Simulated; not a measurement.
# MgTlF: one candidate of a structure search, part 3 of 4

Aim: relax a trial structure of MgTlF and see where it ends.

DFT PBE, scalar-relativistic, plane waves, PAW. Earlier steps stand in the parts before.

## Step 6: Rough relaxation on the coarse mesh (after the kick)

input.yaml

```yaml
crystal:
  lattice:
    - [3.1928991545, 0.0, 0.0]
    - [-1.2074615035, 2.9800858702, 0.0]
    - [-0.2956569931, -0.7540482941, 12.9783776657]
  atoms:
    - { symbol: Mg, position: [0.016486016, 0.8388283375, 0.2988364908] }
    - { symbol: Mg, position: [0.2545157951, 0.8596792451, 0.6942720627] }
    - { symbol: Tl, position: [0.8961223857, 0.1583321311, 0.0109692762] }
    - { symbol: Tl, position: [0.8529073575, 0.1416228744, 0.4979791587] }
    - { symbol: F, position: [0.3657039425, 0.4622384501, 0.2454212133] }
    - { symbol: F, position: [0.6142645032, 0.5392989618, 0.7525217983] }
basis:
  ecutwfc: 420
kpoints:
  mp_grid: { grid: [6, 6, 2] }
hamiltonian:
  xc: pbe
scf:
  occupations: { method: gaussian, width: 0.1 }
  lower_state_search: "off"
output:
  forces: true
  stress: true
  eigenvalues: true
relax:
  adjacent_minimum: "off"
  f_tol: 0.04
  max_steps: 70
  cell: { stress_tol: 0.4 }
```

Command:

```
$ dft run input.yaml --threads 1 --pin off --max-ram 2048MiB --backend cpu --events-out ev --progress --plain --runs-dir out
```

Log:

```text
Warning: RAYON_NUM_THREADS=1 ignored (pool sized by the plan → 1); use --threads N
Engine: dft, aarch64-unknown-linux-gnu
Pseudopotentials: kind: paw
Pseudopotential: Mg, paw, valence charge 10, recommended cutoff 420 eV (normal), Mg.paw
Pseudopotential: Tl, paw, valence charge 13, recommended cutoff 420 eV (normal), Tl.paw
Pseudopotential: F, paw, valence charge 7, recommended cutoff 420 eV (normal), F.paw
Functional definition: PBE
  parameter kappa = 0.804
  parameter beta = 0.06672455060314922
  exchange = pbe_x(kappa = kappa, mu = beta*pi^2/3)
  correlation = pbe_c(beta = beta)
Crystal: 6 atoms, lattice volume = 123.491 Å³
Basis set: ecut = 420 eV, 2399 PW (Γ), exchange–correlation on 48×48×180 points (8 copies of the dense FFT grid, shifted against one another)
Bands: 36, of which v1, the nominal top of the filled ones, is band 30 counted from 1 (29 counted from 0)
Symmetry: 1 space group operations
Space group: P1 (ITA 1), of the structure as read, at distance tolerance 5.0e-5 Å
k-points: 40 of 72 (time reversal used)
Non-local potential: Mg, projectors of the file, l = 0: 3, l = 1: 2, l = 2: 1
Non-local potential: Tl, projectors of the file, l = 0: 2, l = 1: 2, l = 2: 2, l = 3: 1
Non-local potential: F, projectors of the file, l = 0: 2, l = 1: 2, l = 2: 1
PAW form: soft (Blöchl's): semilocal exchange-correlation on the pseudo side does not see the compensation charge
PAW one-centre angular grid: Mg, 110 points (default); XC on 64 Gauss nodes
PAW one-centre angular grid: Tl, 590 points (default); XC on 64 Gauss nodes
PAW one-centre angular grid: F, 110 points (default); XC on 64 Gauss nodes
Initial density: superposition of atomic densities (neutral atoms: chi_scale 0, normalization atom), corrected by the library's trained network
Initial wavefunctions: pseudopotential atomic-orbital guess
Functional: x = pbe(κ = 0.804, μ = 0.2195149727645171), c = pbe(β = 0.06672455060314922)
SCF iter   1: F=—  HF=-28355.876012 eV  |F-HF|=—  |Δ(HF+E_count)|=         —  Δρ=5.20e-3  dr2=5.40e-1  ethr=1.77e-3  ⟨swp⟩=6.2  Hψ=6209  notcnv=0
preconditioner: auto → LDOS  [metal: Δε(μ)=0.080 eV  Ē_g=12.019 eV  σ=0.100 eV  W_gap=0.40  n_scr=32 (ndim 8)  ℏωp=21.1 eV  f_vac=0.046  D(μ)=2.01/eV (n_scr^D=6)  β→1.0]
SCF iter   2: F=—  HF=-28355.866731 eV  |F-HF|=—  |Δ(HF+E_count)|=   9.28e-3  Δρ=6.08e-3  dr2=8.01e-1  ethr=9.01e-4  ⟨swp⟩=2.0  Hψ=1901  notcnv=0  defer=39
SCF iter   3: F=—  HF=-28355.839788 eV  |F-HF|=—  |Δ(HF+E_count)|=   2.69e-2  Δρ=1.26e-3  dr2=4.80e-3  ethr=9.01e-4  ⟨swp⟩=1.0  Hψ=1393  notcnv=0  defer=39
SCF iter   4: F=—  HF=-28355.840188 eV  |F-HF|=—  |Δ(HF+E_count)|=   4.00e-4  Δρ=8.44e-4  dr2=1.50e-2  ethr=8.00e-6  ⟨swp⟩=2.0  Hψ=1985  notcnv=0  defer=26
SCF iter   5: F=—  HF=-28355.839818 eV  |F-HF|=—  |Δ(HF+E_count)|=   3.70e-4  Δρ=2.98e-4  dr2=2.00e-3  ethr=8.00e-6  ⟨swp⟩=1.0  Hψ=1393  notcnv=0  defer=26
SCF iter   6: F=—  HF=-28355.839775 eV  |F-HF|=—  |Δ(HF+E_count)|=   4.31e-5  Δρ=5.17e-5  dr2=1.60e-5  ethr=3.34e-6  ⟨swp⟩=1.0  Hψ=1393  notcnv=0  defer=26
SCF iter   7: F=—  HF=-28355.839793 eV  |F-HF|=—  |Δ(HF+E_count)|=   1.78e-5  Δρ=2.77e-5  dr2=3.48e-6  ethr=2.67e-8  ⟨swp⟩=2.4  Hψ=2123  notcnv=0  defer=24
SCF iter   8: F=—  HF=-28355.839793 eV  |F-HF|=—  |Δ(HF+E_count)|=   1.95e-7  Δρ=1.05e-5  dr2=1.09e-6  ethr=5.80e-9  ⟨swp⟩=2.0  Hψ=2181  notcnv=0  defer=24
SCF iter   9: F=-28355.839793 eV  HF=-28355.839793 eV  |F-HF|=1.49e-10  |Δ(HF+E_count)|=   4.53e-8  Δρ=2.37e-6  dr2=1.07e-8  ethr=1.67e-10  ⟨swp⟩=8.0  Hψ=6113  notcnv=0
SCF 1 converged in 9 iterations: F = -28355.839793 eV  dr2 = 1.07e-8
relax step   1: F+E_penalty+E_count = -28355.83979263 eV  Δ(F+E_penalty+E_count) = +0.000e0 eV  max|allowed force component| = 5.671e-1 eV/Å  Δτ_max = 0.0000 Å  P = +1.537 GPa  Ω = 123.491 Å³  (9 SCF iters, dr2 threshold 1.00e-7 eV, accepted)
Crystal: 6 atoms, lattice volume = 125.751 Å³
Basis set: ecut = 420 eV, 2463 PW (Γ), exchange–correlation on 48×48×180 points (8 copies of the dense FFT grid, shifted against one another)
Initial density: handed on by an earlier stage of this run
Initial wavefunctions: those handed on with the density
SCF iter   1: F=—  HF=-28356.434357 eV  |F-HF|=—  |Δ(HF+E_count)|=         —  Δρ=2.68e-2  dr2=4.94e0  ethr=3.10e-3  ⟨swp⟩=7.1  Hψ=6171  notcnv=0
preconditioner: auto → LDOS  [metal: Δε(μ)=0.027 eV  Ē_g=11.996 eV  σ=0.100 eV  W_gap=0.15  n_scr=34 (ndim 8)  ℏωp=20.9 eV  f_vac=0.088  D(μ)=3.19/eV (n_scr^D=14)  β→1.0]
SCF iter   2: F=—  HF=-28356.112054 eV  |F-HF|=—  |Δ(HF+E_count)|=   3.22e-1  Δρ=1.26e-2  dr2=1.70e-1  ethr=3.10e-3  ⟨swp⟩=2.1  Hψ=2341  notcnv=0  defer=48
SCF iter   3: F=—  HF=-28356.061238 eV  |F-HF|=—  |Δ(HF+E_count)|=   5.08e-2  Δρ=3.67e-3  dr2=6.46e-2  ethr=2.84e-4  ⟨swp⟩=2.0  Hψ=2481  notcnv=0  defer=48
SCF iter   4: F=—  HF=-28356.054662 eV  |F-HF|=—  |Δ(HF+E_count)|=   6.58e-3  Δρ=1.78e-3  dr2=6.57e-3  ethr=1.08e-4  ⟨swp⟩=2.0  Hψ=2091  notcnv=0  defer=48
SCF iter   5: F=—  HF=-28356.053566 eV  |F-HF|=—  |Δ(HF+E_count)|=   1.10e-3  Δρ=4.46e-4  dr2=1.16e-3  ethr=1.09e-5  ⟨swp⟩=2.0  Hψ=2180  notcnv=0  defer=48
SCF iter   6: F=—  HF=-28356.053494 eV  |F-HF|=—  |Δ(HF+E_count)|=   7.14e-5  Δρ=2.27e-4  dr2=2.20e-4  ethr=1.94e-6  ⟨swp⟩=2.4  Hψ=2246  notcnv=0  defer=48
SCF iter   7: F=—  HF=-28356.053481 eV  |F-HF|=—  |Δ(HF+E_count)|=   1.31e-5  Δρ=5.72e-5  dr2=2.78e-5  ethr=3.66e-7  ⟨swp⟩=2.0  Hψ=2074  notcnv=0  defer=48
SCF iter   8: F=—  HF=-28356.053480 eV  |F-HF|=—  |Δ(HF+E_count)|=   8.28e-7  Δρ=1.77e-5  dr2=1.11e-6  ethr=4.64e-8  ⟨swp⟩=1.1  Hψ=1438  notcnv=0  defer=48
SCF iter   9: F=-28356.053481 eV  HF=-28356.053481 eV  |F-HF|=4.79e-8  |Δ(HF+E_count)|=   2.59e-7  Δρ=4.96e-6  dr2=8.26e-8  ethr=1.00e-9  ⟨swp⟩=9.8  Hψ=6153  notcnv=0
SCF 2 converged in 9 iterations: F = -28356.053481 eV  dr2 = 8.26e-8
relax step   2: F+E_penalty+E_count = -28356.05348070 eV  Δ(F+E_penalty+E_count) = -2.137e-1 eV  max|allowed force component| = 3.437e-1 eV/Å  Δτ_max = 0.1868 Å  P = +0.692 GPa  Ω = 125.751 Å³  energy of the carried Pulay correction = -2.896e-3 eV  (9 SCF iters, dr2 threshold 6.00e-7 eV, accepted)
Crystal: 6 atoms, lattice volume = 125.820 Å³
Basis set: ecut = 420 eV, 2493 PW (Γ), exchange–correlation on 48×48×180 points (8 copies of the dense FFT grid, shifted against one another)
SCF iter   1: F=—  HF=-28356.330664 eV  |F-HF|=—  |Δ(HF+E_count)|=         —  Δρ=2.11e-2  dr2=2.87e0  ethr=3.10e-3  ⟨swp⟩=7.0  Hψ=6196  notcnv=0
preconditioner: auto → LDOS  [metal: Δε(μ)=0.025 eV  Ē_g=11.984 eV  σ=0.100 eV  W_gap=0.14  n_scr=36 (ndim 8)  ℏωp=20.9 eV  f_vac=0.098  D(μ)=3.62/eV (n_scr^D=26)  β→1.0]
SCF iter   2: F=—  HF=-28356.196208 eV  |F-HF|=—  |Δ(HF+E_count)|=   1.34e-1  Δρ=9.80e-3  dr2=1.16e-1  ethr=3.10e-3  ⟨swp⟩=2.0  Hψ=2286  notcnv=0  defer=45
SCF iter   3: F=—  HF=-28356.181036 eV  |F-HF|=—  |Δ(HF+E_count)|=   1.52e-2  Δρ=8.48e-3  dr2=7.26e-2  ethr=1.93e-4  ⟨swp⟩=2.3  Hψ=2561  notcnv=0  defer=49
SCF iter   4: F=—  HF=-28356.162289 eV  |F-HF|=—  |Δ(HF+E_count)|=   1.87e-2  Δρ=2.09e-3  dr2=5.61e-3  ethr=1.21e-4  ⟨swp⟩=2.0  Hψ=2756  notcnv=0  defer=49
SCF iter   5: F=—  HF=-28356.161320 eV  |F-HF|=—  |Δ(HF+E_count)|=   9.69e-4  Δρ=3.37e-4  dr2=1.27e-3  ethr=9.35e-6  ⟨swp⟩=2.0  Hψ=2207  notcnv=0  defer=49
SCF iter   6: F=—  HF=-28356.161216 eV  |F-HF|=—  |Δ(HF+E_count)|=   1.04e-4  Δρ=1.78e-4  dr2=1.63e-4  ethr=2.11e-6  ⟨swp⟩=1.0  Hψ=1390  notcnv=0  defer=49
SCF iter   7: F=—  HF=-28356.161229 eV  |F-HF|=—  |Δ(HF+E_count)|=   1.31e-5  Δρ=6.92e-5  dr2=2.85e-5  ethr=2.72e-7  ⟨swp⟩=2.0  Hψ=2094  notcnv=0  defer=49
SCF iter   8: F=—  HF=-28356.161228 eV  |F-HF|=—  |Δ(HF+E_count)|=   1.29e-6  Δρ=2.36e-5  dr2=6.63e-6  ethr=4.76e-8  ⟨swp⟩=1.3  Hψ=1407  notcnv=0  defer=49
SCF iter   9: F=—  HF=-28356.161227 eV  |F-HF|=—  |Δ(HF+E_count)|=   3.88e-7  Δρ=1.76e-5  dr2=9.06e-7  ethr=1.10e-8  ⟨swp⟩=1.9  Hψ=1669  notcnv=0  defer=49
SCF iter  10: F=-28356.161227 eV  HF=-28356.161227 eV  |F-HF|=1.11e-8  |Δ(HF+E_count)|=   7.60e-8  Δρ=4.64e-6  dr2=2.75e-8  ethr=1.00e-9  ⟨swp⟩=9.6  Hψ=5978  notcnv=0
SCF 3 converged in 10 iterations: F = -28356.161227 eV  dr2 = 2.75e-8
relax step   3: F+E_penalty+E_count = -28356.16122705 eV  Δ(F+E_penalty+E_count) = -1.077e-1 eV  max|allowed force component| = 2.050e-1 eV/Å  Δτ_max = 0.1940 Å  P = -0.089 GPa  Ω = 125.820 Å³  energy of the carried Pulay correction = -2.984e-3 eV  (10 SCF iters, dr2 threshold 6.00e-7 eV, accepted)
Crystal: 6 atoms, lattice volume = 125.375 Å³
iter 1 solved again at ethr=7.53e-4 eV; its pass at ethr=3.10e-3 eV (dr2=4.52e-1 eV) is discarded
SCF iter   1: F=—  HF=-28356.313586 eV  |F-HF|=—  |Δ(HF+E_count)|=         —  Δρ=2.24e-2  dr2=4.56e-1  ethr=7.53e-4  ⟨swp⟩=1.0  Hψ=7049  notcnv=0
preconditioner: auto → LDOS  [metal: Δε(μ)=0.017 eV  Ē_g=12.075 eV  σ=0.100 eV  W_gap=0.09  n_scr=34 (ndim 8)  ℏωp=21.0 eV  f_vac=0.104  D(μ)=2.31/eV (n_scr^D=6)  β→1.0]
SCF iter   2: F=—  HF=-28356.232149 eV  |F-HF|=—  |Δ(HF+E_count)|=   8.14e-2  Δρ=1.19e-2  dr2=1.21e-1  ethr=7.53e-4  ⟨swp⟩=2.6  Hψ=2638  notcnv=0
SCF iter   3: F=—  HF=-28356.188188 eV  |F-HF|=—  |Δ(HF+E_count)|=   4.40e-2  Δρ=2.66e-3  dr2=7.51e-3  ethr=2.02e-4  ⟨swp⟩=2.0  Hψ=2775  notcnv=0  defer=44
SCF iter   4: F=—  HF=-28356.186584 eV  |F-HF|=—  |Δ(HF+E_count)|=   1.60e-3  Δρ=5.53e-4  dr2=4.08e-4  ethr=1.25e-5  ⟨swp⟩=2.0  Hψ=2261  notcnv=0  defer=44
SCF iter   5: F=—  HF=-28356.186613 eV  |F-HF|=—  |Δ(HF+E_count)|=   2.92e-5  Δρ=1.31e-4  dr2=4.94e-5  ethr=6.81e-7  ⟨swp⟩=2.0  Hψ=2247  notcnv=0  defer=44
SCF iter   6: F=—  HF=-28356.186613 eV  |F-HF|=—  |Δ(HF+E_count)|=   2.48e-7  Δρ=4.94e-5  dr2=6.61e-6  ethr=8.23e-8  ⟨swp⟩=2.0  Hψ=2121  notcnv=0  defer=44
SCF iter   7: F=-28356.186614 eV  HF=-28356.186614 eV  |F-HF|=2.70e-8  |Δ(HF+E_count)|=   7.59e-7  Δρ=1.73e-5  dr2=3.46e-7  ethr=1.00e-9  ⟨swp⟩=8.2  Hψ=7258  notcnv=0
SCF 4 converged in 7 iterations: F = -28356.186614 eV  dr2 = 3.46e-7
relax step   4: F+E_penalty+E_count = -28356.18661372 eV  Δ(F+E_penalty+E_count) = -2.539e-2 eV  max|allowed force component| = 7.078e-2 eV/Å  Δτ_max = 0.1713 Å  P = +0.387 GPa  Ω = 125.375 Å³  energy of the carried Pulay correction = -2.419e-3 eV  (7 SCF iters, dr2 threshold 6.00e-7 eV, accepted)
Crystal: 6 atoms, lattice volume = 127.566 Å³
Basis set: ecut = 420 eV, 2533 PW (Γ), exchange–correlation on 48×48×180 points (8 copies of the dense FFT grid, shifted against one another)
iter 1 solved again at ethr=2.01e-3 eV; its pass at ethr=3.10e-3 eV (dr2=1.20e0 eV) is discarded
SCF iter   1: F=—  HF=-28356.330225 eV  |F-HF|=—  |Δ(HF+E_count)|=         —  Δρ=1.08e-2  dr2=1.21e0  ethr=2.01e-3  ⟨swp⟩=1.0  Hψ=7144  notcnv=0
preconditioner: auto → LDOS  [metal: Δε(μ)=0.068 eV  Ē_g=12.048 eV  σ=0.100 eV  W_gap=0.37  n_scr=34 (ndim 8)  ℏωp=20.8 eV  f_vac=0.122  D(μ)=2.27/eV (n_scr^D=6)  β→1.0]
SCF iter   2: F=—  HF=-28356.557969 eV  |F-HF|=—  |Δ(HF+E_count)|=   2.28e-1  Δρ=1.71e-2  dr2=5.86e0  ethr=2.01e-3  ⟨swp⟩=3.1  Hψ=3003  notcnv=0  defer=11  recentre
SCF iter   3: F=—  HF=-28356.205054 eV  |F-HF|=—  |Δ(HF+E_count)|=   3.53e-1  Δρ=3.69e-3  dr2=2.15e-1  ethr=2.01e-3  ⟨swp⟩=2.3  Hψ=2722  notcnv=0  defer=35
SCF iter   4: F=—  HF=-28356.189933 eV  |F-HF|=—  |Δ(HF+E_count)|=   1.51e-2  Δρ=1.37e-3  dr2=9.94e-3  ethr=3.58e-4  ⟨swp⟩=1.2  Hψ=1768  notcnv=0  defer=39
SCF iter   5: F=—  HF=-28356.188997 eV  |F-HF|=—  |Δ(HF+E_count)|=   9.36e-4  Δρ=5.34e-4  dr2=4.00e-3  ethr=1.66e-5  ⟨swp⟩=2.0  Hψ=2115  notcnv=0  defer=39
SCF iter   6: F=—  HF=-28356.188694 eV  |F-HF|=—  |Δ(HF+E_count)|=   3.03e-4  Δρ=2.66e-4  dr2=8.37e-4  ethr=6.66e-6  ⟨swp⟩=1.1  Hψ=1385  notcnv=0  defer=39
SCF iter   7: F=—  HF=-28356.188637 eV  |F-HF|=—  |Δ(HF+E_count)|=   5.72e-5  Δρ=1.39e-4  dr2=2.14e-4  ethr=1.39e-6  ⟨swp⟩=1.9  Hψ=1419  notcnv=0  defer=39
SCF iter   8: F=—  HF=-28356.188756 eV  |F-HF|=—  |Δ(HF+E_count)|=   1.19e-4  Δρ=6.16e-5  dr2=4.52e-6  ethr=3.57e-7  ⟨swp⟩=2.0  Hψ=1888  notcnv=0  defer=39
SCF iter   9: F=—  HF=-28356.188755 eV  |F-HF|=—  |Δ(HF+E_count)|=   4.66e-7  Δρ=1.50e-5  dr2=7.16e-7  ethr=7.54e-9  ⟨swp⟩=2.0  Hψ=2262  notcnv=0  defer=39
SCF iter  10: F=-28356.188755 eV  HF=-28356.188755 eV  |F-HF|=3.78e-8  |Δ(HF+E_count)|=   1.51e-7  Δρ=5.19e-6  dr2=7.19e-8  ethr=1.00e-9  ⟨swp⟩=10.1  Hψ=6093  notcnv=0
SCF 5 converged in 10 iterations: F = -28356.188755 eV  dr2 = 7.19e-8
relax step   5: F+E_penalty+E_count = -28356.18875545 eV  Δ(F+E_penalty+E_count) = -2.142e-3 eV  max|allowed force component| = 1.181e-2 eV/Å  Δτ_max = 0.1041 Å  P = -0.111 GPa  Ω = 127.566 Å³  energy of the carried Pulay correction = -5.185e-3 eV  (10 SCF iters, dr2 threshold 6.00e-7 eV, accepted)
Initial wavefunctions: pseudopotential atomic-orbital guess (no wavefunctions were taken with the density)
iter 1 solved again at ethr=2.11e-7 eV; its pass at ethr=3.10e-3 eV (dr2=1.26e-4 eV) is discarded
SCF iter   1: F=—  HF=-28356.209661 eV  |F-HF|=—  |Δ(HF+E_count)|=         —  Δρ=7.25e-4  dr2=9.83e-5  ethr=2.11e-7  ⟨swp⟩=3.0  Hψ=9562  notcnv=0
preconditioner: auto → LDOS  [metal: Δε(μ)=0.071 eV  Ē_g=12.030 eV  σ=0.100 eV  W_gap=0.37  n_scr=34 (ndim 8)  ℏωp=20.8 eV  f_vac=0.117  D(μ)=1.89/eV (n_scr^D=6)  β→1.0]
SCF iter   2: F=—  HF=-28356.210584 eV  |F-HF|=—  |Δ(HF+E_count)|=   9.23e-4  Δρ=4.03e-4  dr2=1.11e-4  ethr=1.64e-7  ⟨swp⟩=2.0  Hψ=2322  notcnv=0
SCF iter   3: F=—  HF=-28356.210551 eV  |F-HF|=—  |Δ(HF+E_count)|=   3.37e-5  Δρ=1.24e-4  dr2=9.36e-6  ethr=1.64e-7  ⟨swp⟩=2.0  Hψ=2304  notcnv=0
SCF iter   4: F=—  HF=-28356.210552 eV  |F-HF|=—  |Δ(HF+E_count)|=   9.99e-7  Δρ=2.17e-5  dr2=2.85e-7  ethr=1.56e-8  ⟨swp⟩=2.0  Hψ=2277  notcnv=0
SCF iter   5: F=—  HF=-28356.210554 eV  |F-HF|=—  |Δ(HF+E_count)|=   2.19e-6  Δρ=2.57e-6  dr2=4.73e-9  ethr=4.75e-10  ⟨swp⟩=2.0  Hψ=2301  notcnv=0
SCF iter   6: F=-28356.210554 eV  HF=-28356.210554 eV  |F-HF|=2.18e-11  |Δ(HF+E_count)|=   1.53e-9  Δρ=3.63e-7  dr2=1.39e-10  ethr=6.40e-12  ⟨swp⟩=4.4  Hψ=5102  notcnv=0
SCF 6 converged in 6 iterations: F = -28356.210554 eV  dr2 = 1.39e-10
relax step   6: F+E_penalty+E_count = -28356.21055399 eV  Δ(F+E_penalty+E_count) = -2.180e-2 eV  max|allowed force component| = 1.120e-2 eV/Å  Δτ_max = 0.0000 Å  P = +0.157 GPa  Ω = 127.566 Å³  stress off target by 3.69e-1 GPa  SCF on the basis re-selected at this cell (its energy is not comparable with the rows above)  (6 SCF iters)
basis re-selected at this cell: Δ(F+E_penalty+E_count) = -2.180e-2 eV, ΔP = +0.269 GPa vs the last step (what re-selecting the basis moved, of the pressure what is left beyond the Pulay correction that the steps carried, after the strain that the cell walked since its last selection, with what the two solves' SCF thresholds leave and, on support functions, any second-order correction that the steps lacked; it is no measure of the basis error at this ecutwfc). This SCF's stress stands 3.69e-1 GPa from its target on what of the cell is left free (relax.cell.stress_tol is 4.00e-1 GPa) and its largest allowed force component is 1.12e-2 eV/Å (relax.f_tol is 4.00e-2 eV/Å): within both
SCF converged after 6 iterations
Free energy (F): -28356.210554 eV
Harris-Foulkes:  -28356.210554 eV  (|F-HF|=2.18e-11)
Internal energy: -28356.201121 eV  (E = F + TS)
E sigma→0 (E₀):  -28356.205837 eV
Entropy (-TS):   -0.009433 eV (-1.572 meV/atom)
Fermi energy:    7.430100 eV
--- Per-component energies (eV) ---
  E_band       = -829.280610
  E_kinetic    = 1234.651007
  E_local      = -7581.721457  (includes V_loc(G=0)·N_el)
  E_nonlocal   = 970.510986
  E_hartree    = 2924.307800
  E_xc         = -679.579664
  E_vxc        = -564.543139  (∫ρ·V_xc dr)
  E_paw        = -21315.796167  (= ΣΔE_a)
  E_vpaw       = -736.797935  (= ΣTr[D̂ρ^β])
  E_aug_tail   = 0.004203  (compensation charges beyond the density's cutoff)
  E_ewald      = -3908.577828
  E_smearing   = -0.009433  (= −TS)
  E_closure    = -0.000000  (closes the sum)
  Σ components = -28356.210554   (vs F -28356.210554, Δ=0.00e0)
--- Forces (eV/Å), atoms counted from 1 ---
  atom   1  Mg    -0.00026199    -0.00157516     0.00417969
  atom   2  Mg    -0.00216248     0.00181320     0.00522446
  atom   3  Tl     0.00226548    -0.00083206     0.00039616
  atom   4  Tl    -0.00073000    -0.00283903     0.00488661
  atom   5  F     -0.00125030     0.00396016    -0.00349434
  atom   6  F      0.00213665    -0.00052430    -0.01120436
  max |Σ_I F_I| component: 1.18e-5 eV/Å
--- Stress (GPa, compression-positive) ---
        0.155606      -0.250709      -0.021650
       -0.250709       0.071299      -0.004570
       -0.021650      -0.004570       0.244774
  P = ⅓ Tr σ = 0.1572 GPa (1.572 kbar)
--- Band table (eV; the first three rows and the last of 40) ---
  k-point 0: bands = ["-69.4050", "-69.3996", "-36.1665", "-36.1610", "-36.1490", "-36.1483", "-36.1436", "-36.1430", "-18.1055", "-18.0895", "-4.4170", "-4.2121", "-4.1990", "-4.1081", "-4.0791", "-3.9873", "-3.8358", "-3.8240", "-3.6616", "-3.6408", "-1.9737", "-1.0082", "0.0955", "0.5871", "0.6043", "0.6416", "0.6573", "0.7328", "3.8882", "6.5733", "7.5261", "10.1664", "11.8784", "15.8334", "15.9287", "16.3349"]
  k-point 1: bands = ["-69.4050", "-69.3996", "-36.1665", "-36.1610", "-36.1490", "-36.1483", "-36.1436", "-36.1430", "-18.1055", "-18.0895", "-4.4170", "-4.2121", "-4.1990", "-4.1081", "-4.0790", "-3.9873", "-3.8358", "-3.8240", "-3.6616", "-3.6408", "-1.9704", "-1.0306", "0.2007", "0.5854", "0.6031", "0.6288", "0.6420", "0.6581", "3.9757", "6.1885", "8.3114", "9.2786", "13.0671", "13.8779", "16.3342", "16.8180"]
  k-point 2: bands = ["-69.4047", "-69.3993", "-36.1660", "-36.1606", "-36.1532", "-36.1497", "-36.1480", "-36.1442", "-18.0719", "-18.0559", "-4.3639", "-4.1979", "-4.1619", "-4.0098", "-3.9788", "-3.9327", "-3.8548", "-3.8426", "-3.7871", "-3.6629", "-1.5114", "-0.5411", "0.1157", "0.2982", "0.3662", "0.5932", "0.6089", "0.8193", "4.4794", "7.1181", "8.2118", "10.8443", "12.1115", "12.4461", "13.8236", "15.0590"]
  k-point 39: bands = ["-69.4037", "-69.3983", "-36.1719", "-36.1665", "-36.1619", "-36.1564", "-36.1534", "-36.1480", "-17.9574", "-17.9414", "-4.4739", "-4.3649", "-4.2166", "-4.1250", "-3.9239", "-3.8342", "-3.7642", "-3.6749", "-3.5355", "-3.3988", "-0.6211", "-0.6048", "0.3660", "0.3835", "0.6623", "0.7054", "2.7963", "3.3650", "4.8089", "5.8293", "7.3771", "10.0753", "10.2717", "11.4230", "12.2906", "12.4299"]
--- Relaxed structure (5 steps of the walk, 5 accepted, 1 SCFs on fresh bases) ---
  F+E_penalty+E_count = -28356.21055399 eV   max|allowed force component| = 1.120e-2 eV/Å   (the final SCF, on the basis selected at the relaxed cell)
  cell:  # Å, volume = 127.5665 Å³
    - [3.2628305950061023, -0.20368059266902902, -0.019202302294028778]
    - [-1.424012401315822, 2.9997315034079457, -0.0008824885462630442]
    - [-0.33208327579006, -0.756137352227754, 13.435909491916497]
  atoms:
    - { symbol: Mg, position: [0.10587966334220515, 0.7727286003891773, 0.320565652629863] }
    - { symbol: Mg, position: [0.19642416521894118, 0.874120277861672, 0.6795612797360452] }
    - { symbol: Tl, position: [0.9122758550120904, 0.22527731006768426, -0.00043780808310918103] }
    - { symbol: Tl, position: [0.8175495277527439, 0.15233216998940804, 0.5000108926258838] }
    - { symbol: F, position: [0.42256900837144074, 0.4185655578320244, 0.2575097889366504] }
    - { symbol: F, position: [0.5453017803025781, 0.5569760838600328, 0.7427901941546662] }
```

Wall time 85 s (1 thread of Arm Neoverse V2, shared host); peak memory 0.42 GiB.

The steps of the relaxation:

```
step  energy from step 1 (eV/cell)  largest force component (eV/Å)  pressure (GPa)  volume (Å³)
   1                        0.0000                          0.5671            1.54       123.49
   2                       -0.2137                          0.3437            0.69       125.75
   3                       -0.3214                          0.2050           -0.09       125.82
   4                       -0.3468                          0.0708            0.39       125.38
   5                       -0.3490                          0.0118           -0.11       127.57
   6                       -0.3708                          0.0112            0.16       127.57
```

Step 1 is the start. Step 6 repeats the geometry before it on a plane-wave basis chosen anew for that cell, so its energy need not be comparable with the rows above.

|  | before | after | change |
| --- | --- | --- | --- |
| a (Å) | 3.193 | 3.269 | +2.4 % |
| b (Å) | 3.215 | 3.321 | +3.3 % |
| c (Å) | 13.004 | 13.461 | +3.5 % |
| α (°) | 92.59 | 92.32 | -0.3 % |
| β (°) | 91.30 | 91.55 | +0.3 % |
| γ (°) | 112.06 | 118.97 | +6.2 % |
| volume (Å³/atom) | 20.58 | 21.26 | +3.3 % |
| shortest distance (Å) | 1.968 | 2.078 | +5.6 % |
| space group (0.01 Å) | P1 | P1 | same |

(Part 3 of 4 ends here.)
